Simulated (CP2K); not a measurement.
# C2H5BNO− (SMILES C[BH-](O)C#N): PM6

What is the vertical ionisation energy of C2H5BNO− at PM6? 

Program for the calculation: CP2K 2026.2.

2 further runs of the same task are left out: 2 set aside as unsound or not needed.

### 1 The molecule

C2H5BNO−: 10 atoms, total charge -1, spin state singlet. SMILES: `C[BH-](O)C#N`. Geometry: relaxed at GFN2-xTB. This is one conformer, not always the lowest.

Bond lengths: C1–B2 1.644 Å, B2–O3 1.513 Å, B2–C4 1.578 Å, C4–N5 1.157 Å, C1–H6 1.091 Å, C1–H7 1.093 Å, C1–H8 1.091 Å, B2–H9 1.237 Å, O3–H10 0.956 Å. Some angles: C1–B2–O3 109.2°, C1–B2–C4 109.3°, O3–B2–C4 109.7°, B2–C4–N5 176.9°, C1–B2–H9 111.3°, O3–B2–H9 110.8°, C4–B2–H9 106.6°, B2–C1–H6 111.7°, B2–C1–H7 111.5°, B2–C1–H8 111.2°.

### 2 A single-point energy at PM6

File molecule.xyz:

```xyz
10

C     -0.696030    -1.007530     0.377040
B      0.291180     0.296810     0.217140
O      1.665160    -0.169390    -0.211600
C     -0.303350     1.271700    -0.872140
N     -0.696380     2.028940    -1.653320
H     -0.764700    -1.577490    -0.550190
H     -1.710200    -0.711240     0.656420
H     -0.329180    -1.686920     1.147410
H      0.355570     0.942170     1.270400
H      2.187940     0.612950    -0.381160
```

File gas.inp:

```
&GLOBAL
 PROJECT gas
 RUN_TYPE ENERGY
 PRINT_LEVEL MEDIUM
&END

&FORCE_EVAL
 METHOD Quickstep
 &DFT
  CHARGE -1
  &QS
   METHOD PM6
   EPS_DEFAULT 1.0E-10
   &SE
    &COULOMB
     CUTOFF [angstrom] 50
     RC_RANGE [angstrom] 0
    &END
    &EXCHANGE
     CUTOFF [angstrom] 50
     RC_RANGE [angstrom] 0
    &END
   &END
  &END
  &POISSON
   PERIODIC NONE
   POISSON_SOLVER ANALYTIC
  &END
  ! SCF settings
  &SCF
   SCF_GUESS ATOMIC
   EPS_SCF 1.0E-06
   MAX_SCF 150
   ADDED_MOS 4
   &DIAGONALIZATION
    ALGORITHM STANDARD
   &END
   &MIXING
    METHOD DIRECT_P_MIXING
    ALPHA 0.4
   &END
  &END
  &PRINT
   &MOMENTS
    PERIODIC F
    REFERENCE COM
    MAX_MOMENT 1
   &END
   &MO ON
    ENERGIES T
    OCCUPATION_NUMBERS T
    NDIGITS 6
    &EACH
     QS_SCF 0
    &END
    ADD_LAST NUMERIC
   &END
   &HIRSHFELD OFF
   &END
  &END
 &END
 &SUBSYS
  ! vacuum box
  &CELL
   ABC 19.9 19.7 18.9
   PERIODIC NONE
  &END
  &TOPOLOGY
   COORD_FILE_NAME molecule.xyz
   COORD_FILE_FORMAT XYZ
   &CENTER_COORDINATES
   &END
  &END
 &END
&END
```

Run with:

```console
$ OMP_NUM_THREADS=1 cp2k.psmp -i gas.inp -o gas.out
```

Standard output:

```text
CP2K| version string:                                       CP2K version 2026.2
[...]
 GLOBAL| Method name                                                        CP2K
[...]
 GLOBAL| Run type                                                         ENERGY
[...]
                             - Atoms:                                         10
[...]
                             - Spherical basis functions:                     25
[...]
 Number of electrons:                                                         28
[...]
     1 P_Mix/Diag. 0.40E+00    0.0     0.77252210       -24.0107005328 -2.40E+01
[...]
    18 DIIS/Diag.  0.15E-06    0.0     0.00000025       -30.9431541078 -2.82E-12
  *** SCF run converged in    18 steps ***
  Core-core repulsion energy [eV]:                           1755.47689332368645
  Core Hamiltonian energy [eV]:                             -1388.29593443648764
  Two-electron integral energy [eV]:                        -2418.37400609177803
  Electronic energy [eV]:                                   -2597.48293748237666
  Total energy [eV]:                                         -842.00604415869032
  Atomic reference energy [eV]:                               837.73843512267558
  Heat of formation [kcal/mol]:                               -98.41341010013743
[...]
 SE_DIPOLE| Moment [Debye]         -0.10555210       0.74066632      -1.09246191
 SE_DIPOLE| Derivative [a.u.]       0.00000000       0.00000000       0.00000000
 ENERGY| Total FORCE_EVAL ( QS ) energy [hartree]            -30.943154107754715
[...]
```

Run time: 1 s. Hardware: 1 thread of Intel Xeon Platinum 8259CL at 2.50GHz (Skylake/Cascade Lake), shared host; peak memory 0.19 GiB.

### 3 Doublet neutral C2H5BNO

molecule.xyz is that of step 2.

File qs.inp:

```
&GLOBAL
 PROJECT_NAME qs
 RUN_TYPE ENERGY
 PRINT_LEVEL MEDIUM
&END

&FORCE_EVAL
 METHOD Quickstep
 &DFT
  MULTIPLICITY 2
  UKS T
  &QS
   METHOD PM6
   EPS_DEFAULT 1.0E-10
   &SE
    &COULOMB
     CUTOFF [angstrom] 50
     RC_RANGE [angstrom] 0
    &END
    &EXCHANGE
     CUTOFF [angstrom] 50
     RC_RANGE [angstrom] 0
    &END
   &END
  &END
  &POISSON
   PERIODIC NONE
   POISSON_SOLVER ANALYTIC
  &END
  &SCF
   SCF_GUESS ATOMIC
   EPS_SCF 1.0E-06
   MAX_SCF 100
   ADDED_MOS 8
   &DIAGONALIZATION
    ALGORITHM STANDARD
   &END
   &MIXING
    METHOD DIRECT_P_MIXING
    ALPHA 0.4
   &END
  &END
  &PRINT
   &MOMENTS
    PERIODIC F
    REFERENCE COM
    MAX_MOMENT 1
   &END
   &MO ON
    ENERGIES T
    OCCUPATION_NUMBERS T
    NDIGITS 6
    &EACH
     QS_SCF 0
    &END
    ADD_LAST NUMERIC
   &END
   &HIRSHFELD OFF
   &END
  &END
 &END
 &SUBSYS
  &CELL
   ABC 19.9 19.7 18.9
   PERIODIC NONE
  &END
  &TOPOLOGY
   COORD_FILE_NAME molecule.xyz
   COORD_FILE_FORMAT XYZ
   &CENTER_COORDINATES
   &END
  &END
 &END
&END
```

Run with:

```console
$ OMP_NUM_THREADS=1 cp2k.psmp qs.inp > qs.out
```

Standard output:

```text
CP2K| version string:                                       CP2K version 2026.2
[...]
 GLOBAL| Method name                                                        CP2K
[...]
 GLOBAL| Run type                                                         ENERGY
[...]
                             - Atoms:                                         10
[...]
                             - Spherical basis functions:                     25
[...]
 Number of electrons:                                                         14
[...]
     1 P_Mix/Diag. 0.40E+00    0.0     0.38302713       -23.8184777611 -2.38E+01
[...]
    29 DIIS/Diag.  0.19E-06    0.0     0.00000099       -30.7833488908 -9.83E-12
  *** SCF run converged in    29 steps ***
  Core-core repulsion energy [eV]:                           1755.47689332368645
  Core Hamiltonian energy [eV]:                             -1347.90110258040500
  Two-electron integral energy [eV]:                        -2490.46662760244317
  Electronic energy [eV]:                                   -2593.13441638162612
  Total energy [eV]:                                         -837.65752305794012
  Atomic reference energy [eV]:                               837.73843512267558
  Heat of formation [kcal/mol]:                                 1.86587668684280
[...]
 SE_DIPOLE| Moment [Debye]         -2.35845519       0.84487492      -2.86746636
 SE_DIPOLE| Derivative [a.u.]       0.00000000       0.00000000       0.00000000
 ENERGY| Total FORCE_EVAL ( QS ) energy [hartree]            -30.783348890803119
[...]
```

Run time: 1.1 s. Hardware: 1 thread of Intel Xeon Platinum 8259CL at 2.50GHz (Skylake/Cascade Lake), shared host; peak memory 0.19 GiB.

### 4 Results

At PM6:

| quantity | value |
| --- | --- |
| singlet C2H5BNO−: total energy | -30.94315 Eh |
| singlet C2H5BNO−: HOMO energy | -4.70 eV |
| singlet C2H5BNO−: LUMO energy | 6.72 eV |
| singlet C2H5BNO−: HOMO–LUMO gap | 11.42 eV |
| singlet C2H5BNO−: heat of formation | -98.4 kcal/mol |
| doublet neutral C2H5BNO: total energy | -30.78335 Eh |
| doublet neutral C2H5BNO: dipole moment | 3.81 D |
| doublet neutral C2H5BNO: HOMO energy (highest over α and β) | -11.11 eV |
| doublet neutral C2H5BNO: LUMO energy (lowest over α and β) | -3.99 eV |
| doublet neutral C2H5BNO: heat of formation | 1.9 kcal/mol |
| vertical detachment energy (to the doublet neutral) | 4.349 eV |

**Reading.** The vertical ionisation energy comes to 4.35 eV (100 kcal/mol).
